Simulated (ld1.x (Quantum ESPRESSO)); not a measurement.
**Curium: generating and testing a TM potential**

Do these settings give a usable potential? It is generated, then checked for transferability, scattering, ghosts and hardness.

The numbers are computed with ld1.x (Quantum ESPRESSO) 7.5 (LDA (PW92), scalar-relativistic, spin-unpolarised reference atom).

## Step 1: The atom and the settings

The settings as typed:

```json
{
 "element": "curium (Cm, Z = 96)",
 "type": "norm-conserving Troullier–Martins (Kleinman–Bylander form)",
 "frozen core": "[Rn]",
 "valence charge": "10",
 "reference configuration": "5f7 6d1 7s2 7p0",
 "partial waves": "7p (bound, empty): rc 1.75 bohr; 6d (bound): rc 4.15 bohr; 5f (bound): rc 1.05 bohr; 7s (bound): rc 2.55 bohr",
 "local potential": "the s channel",
 "core correction": "a·sin(br)/r model core, default radius (core density twice the valence density)"
}
```

The nodes and maxima of the atom's own shells, from an earlier all-electron run, set the scale for the radii.

All-electron outer shells of the reference configuration (LDA (PW92), scalar-relativistic, ld1.x):

```json
{"shell": "6s", "level (eV)": "-56.28", "outermost node (bohr)": "0.71", "outermost maximum (bohr)": "1.23"}
{"shell": "6p", "level (eV)": "-26.10", "outermost node (bohr)": "0.82", "outermost maximum (bohr)": "1.49"}
{"shell": "5f", "level (eV)": "-6.92", "outermost node (bohr)": "0.40", "outermost maximum (bohr)": "0.91"}
{"shell": "7s", "level (eV)": "-4.70", "outermost node (bohr)": "1.60", "outermost maximum (bohr)": "3.23"}
{"shell": "6d", "level (eV)": "-2.18", "outermost node (bohr)": "0.98", "outermost maximum (bohr)": "2.25"}
{"shell": "7p", "level (eV)": "-1.18", "outermost node (bohr)": "2.06", "outermost maximum (bohr)": "4.76"}
```

## Step 2: The generation run

File Cm.in:

```
 &input
   title='Cm', zed=96., rel=1, dft='PW', iswitch=3,
   config='[Rn] 5f7 6d1 7s2 7p0',
   nld=4, rlderiv=4.50, eminld=-3.0, emaxld=5.0, deld=0.02
 /
 &inputp
   pseudotype=2, tm=.true., lloc=0,
   nlcc=.true.,
   file_pseudopw='Cm.UPF', file_wfcaegen='ae.wfc', file_wfcncgen='nc.wfc', file_beta='beta', file_chi='chi'
 /
4
7P  2  1   0.00   0.00  1.75  1.75  0.0
6D  3  2   1.00   0.00  4.15  4.15  0.0
5F  4  3   7.00   0.00  1.05  1.05  0.0
7S  1  0   2.00   0.00  2.55  2.55  0.0
 &test
   configts(1)='5f7 6d1 7s2 7p0'
 /
```

Run with:

```sh
ld1.x < Cm.in > Cm.out
```

Output in Cm.out (without the banner and most projector matrices):

```text
     Program LD1 v.7.5
     --------------------------- All-electron run ----------------------------

     Cm
     scalar relativistic calculation

     atomic number is 96.00
     dft =PW   lsd =0 sic =0 latt =0  beta=0.20 tr2=1.0E-14
     Exchange-correlation= PW
                           (   1   4   0   0   0   0   0)
     mesh =1295 r(mesh) = 100.54967 a.u. xmin = -7.00 dx = 0.01250
     1 Ry =  13.60569312 eV, c = 137.03599908

     n l     nl                  e(Ry)          e(Ha)          e(eV)
     1 0     1S 1( 2.00)     -9473.3303     -4736.6652   -128891.2250
     2 0     2S 1( 2.00)     -1800.9668      -900.4834    -24503.4014
     2 1     2P 1( 6.00)     -1471.4554      -735.7277    -20020.1701
     3 0     3S 1( 2.00)      -461.1002      -230.5501     -6273.5884
     3 1     3P 1( 6.00)      -370.6570      -185.3285     -5043.0459
     4 0     4S 1( 2.00)      -120.5525       -60.2762     -1640.1999
     4 1     4P 1( 6.00)       -91.0857       -45.5428     -1239.2836
     3 2     3D 1(10.00)      -297.6767      -148.8384     -4050.0984
     5 0     5S 1( 2.00)       -27.5223       -13.7612      -374.4603
     5 1     5P 1( 6.00)       -18.1851        -9.0925      -247.4207
     4 2     4D 1(10.00)       -63.3564       -31.6782      -862.0084
     6 0     6S 1( 2.00)        -4.1367        -2.0683       -56.2826
     5 2     5D 1(10.00)        -8.8955        -4.4477      -121.0291
     4 3     4F 1(14.00)       -34.5922       -17.2961      -470.6504
     6 1     6P 1( 6.00)        -1.9186        -0.9593       -26.1036
     5 3     5F 1( 7.00)        -0.5088        -0.2544        -6.9222
     6 2     6D 1( 1.00)        -0.1600        -0.0800        -2.1767
     7 0     7S 1( 2.00)        -0.3458        -0.1729        -4.7047
     7 1     7P 1( 0.00)        -0.0868        -0.0434        -1.1813

     final scf error:  3.1E-15 reached in  37 iterations

     Etot =  -62420.739493 Ry,  -31210.369746 Ha, -849277.426047 eV

     Ekin =   74968.226537 Ry,   37484.113269 Ha, 1019994.684240 eV
     Encl = -159461.750603 Ry,  -79730.875301 Ha,-2169587.643554 eV
     Eh   =   23062.558581 Ry,   11531.279291 Ha,  313782.094689 eV
     Exc  =    -989.774009 Ry,    -494.887004 Ha,  -13466.561421 eV

     normalization and overlap integrals

     s(1S/1S) =  1.000000  <r> =   0.0128  <r2> =    0.0002  r(max) =   0.0075
     s(2S/2S) =  1.000000  <r> =   0.0537  <r2> =    0.0034  r(max) =   0.0450
     s(2P/2P) =  1.000000  <r> =   0.0507  <r2> =    0.0032  r(max) =   0.0392
     s(3S/3S) =  1.000000  <r> =   0.1386  <r2> =    0.0220  r(max) =   0.1285
     s(3P/3P) =  1.000000  <r> =   0.1439  <r2> =    0.0241  r(max) =   0.1318
     s(4S/4S) =  1.000000  <r> =   0.2988  <r2> =    0.1007  r(max) =   0.2860
     s(4P/4P) =  1.000000  <r> =   0.3240  <r2> =    0.1191  r(max) =   0.3082
     s(3D/3D) =  1.000000  <r> =   0.1312  <r2> =    0.0201  r(max) =   0.1079
     s(5S/5S) =  1.000000  <r> =   0.6123  <r2> =    0.4191  r(max) =   0.5831
     s(5P/5P) =  1.000000  <r> =   0.6921  <r2> =    0.5376  r(max) =   0.6526
     s(4D/4D) =  1.000000  <r> =   0.3353  <r2> =    0.1292  r(max) =   0.3082
     s(6S/6S) =  1.000000  <r> =   1.3421  <r2> =    2.0130  r(max) =   1.2345
     s(5D/5D) =  1.000000  <r> =   0.8044  <r2> =    0.7346  r(max) =   0.7303
     s(4F/4F) =  1.000000  <r> =   0.3276  <r2> =    0.1250  r(max) =   0.2653
     s(6P/6P) =  1.000000  <r> =   1.6827  <r2> =    3.1942  r(max) =   1.4891
     s(5F/5F) =  1.000000  <r> =   1.2317  <r2> =    1.8800  r(max) =   0.9145
     s(6D/6D) =  1.000000  <r> =   3.1701  <r2> =   12.2592  r(max) =   2.2494
     s(7S/7S) =  1.000000  <r> =   3.7917  <r2> =   16.2983  r(max) =   3.2322
     s(7P/7P) =  1.000000  <r> =   5.8304  <r2> =   39.1673  r(max) =   4.7619

     ------------------------ End of All-electron run ------------------------

     --------------------- Generating NC pseudopotential ---------------------

      Generating local pot.: lloc=0, matching radius rcloc =   2.5500

      Computing core charge for nlcc:

       r > 2.04 : true rho core
       r < 2.04 : rho core = a sin(br)/r    a=   3.38  b=   1.29

      Integrated core pseudo-charge :   7.20

      Wfc   7P  rcut= 1.752  Using Troullier-Martins method

      Wfc   6D  rcut= 4.099  Using Troullier-Martins method

      Wfc   5F  rcut= 1.063  Using Troullier-Martins method

     ------------------- End of pseudopotential generation -------------------

     [... the all-electron block is printed once more ...]


     Computing logarithmic derivative in   4.50155

       Warning: n=2, l=1 expected 0 nodes, found 1
       Setting wfc to zero for this iteration
       (This warning will only be printed once per wavefunction)

     Computing logarithmic derivative in   4.50155
     Computing the partial wave expansion
       no projector for channel:   0
     R is outside the sphere for l=    1 j= 0.00
     R is outside the sphere for l=    2 j= 0.00
     R is outside the sphere for l=    3 j= 0.00

     ---------------------- Testing the pseudopotential ----------------------

     Cm
     scalar relativistic calculation

     atomic number is 96.00   valence charge is 10.00
     dft =PW   lsd =0 sic =0 latt =0  beta=0.20 tr2=1.0E-14
     mesh =1295 r(mesh) = 100.54967 xmin = -7.00 dx = 0.01250

     n l     nl             e AE (Ry)        e PS (Ry)    De AE-PS (Ry)
     4 3     5F   1( 7.00)       -0.50877       -0.50858       -0.00020
     3 2     6D   1( 1.00)       -0.15998       -0.15998        0.00000
     1 0     7S   1( 2.00)       -0.34579       -0.34579       -0.00000
     2 1     7P   1( 0.00)       -0.08682       -0.08682        0.00000

     eps = 7.4E-15  iter =  9

     Etot =  -62420.739493 Ry,  -31210.369746 Ha, -849277.426047 eV
     Etotps =   -60.906647 Ry,     -30.453323 Ha,    -828.677147 eV

     Ekin =     108.983177 Ry,      54.491589 Ha,    1482.791667 eV
     Encl =     -94.108100 Ry,     -47.054050 Ha,   -1280.405930 eV
     Ehrt =      51.993639 Ry,      25.996820 Ha,     707.409499 eV
     Ecxc =     -18.288367 Ry,      -9.144183 Ha,    -248.825906 eV
     (Ecc =      -6.132316 Ry,      -3.066158 Ha,     -83.434410 eV)
     Epseu=    -109.486997 Ry,     -54.743498 Ha,   -1489.646477 eV

     ---------------------- End of pseudopotential test ----------------------
```

It took 3.4 s on 1 thread of Neoverse-V1, shared host. This counts the later configuration tests of the new file too.

Partial waves on a coarse radial grid (AE all-electron, PS pseudo):

| r (bohr) | 7s AE | 7s PS | 6d AE | 6d PS |
| --- | --- | --- | --- | --- |
| 0.208 | -0.1141 | 0.0414 | 0.1359 | 0.0023 |
| 0.415 | 0.1356 | 0.0786 | -0.0517 | 0.0177 |
| 0.622 | 0.0923 | 0.1087 | -0.2565 | 0.0556 |
| 0.830 | -0.1588 | 0.1307 | -0.1519 | 0.1200 |
| 1.038 | -0.2768 | 0.1463 | 0.0630 | 0.2071 |
| 1.245 | -0.2382 | 0.1606 | 0.2621 | 0.3064 |
| 1.453 | -0.1111 | 0.1806 | 0.4109 | 0.4059 |
| 1.660 | 0.0443 | 0.2138 | 0.5078 | 0.4917 |
| 1.868 | 0.1946 | 0.2671 | 0.5644 | 0.5559 |
| 2.075 | 0.3221 | 0.3409 | 0.5911 | 0.5941 |
| 2.282 | 0.4224 | 0.4240 | 0.5973 | 0.6083 |
| 2.490 | 0.4961 | 0.4961 | 0.5897 | 0.6033 |
| 2.698 | 0.5456 | 0.5456 | 0.5732 | 0.5850 |
| 2.905 | 0.5748 | 0.5748 | 0.5513 | 0.5594 |
| 3.113 | 0.5877 | 0.5877 | 0.5259 | 0.5303 |
| 3.320 | 0.5876 | 0.5876 | 0.4990 | 0.5008 |
| 3.528 | 0.5776 | 0.5776 | 0.4711 | 0.4716 |
| 3.735 | 0.5602 | 0.5602 | 0.4434 | 0.4435 |
| 3.943 | 0.5374 | 0.5374 | 0.4160 | 0.4160 |
| 4.150 | 0.5109 | 0.5109 | 0.3894 | 0.3894 |
| 4.358 | 0.4820 | 0.4820 | 0.3636 | 0.3636 |
| 4.565 | 0.4518 | 0.4518 | 0.3390 | 0.3390 |
| 4.773 | 0.4211 | 0.4211 | 0.3155 | 0.3155 |
| 4.980 | 0.3907 | 0.3907 | 0.2932 | 0.2932 |
| 5.188 | 0.3608 | 0.3608 | 0.2720 | 0.2720 |
| 5.395 | 0.3320 | 0.3320 | 0.2522 | 0.2522 |

[end of part 1 of 2]
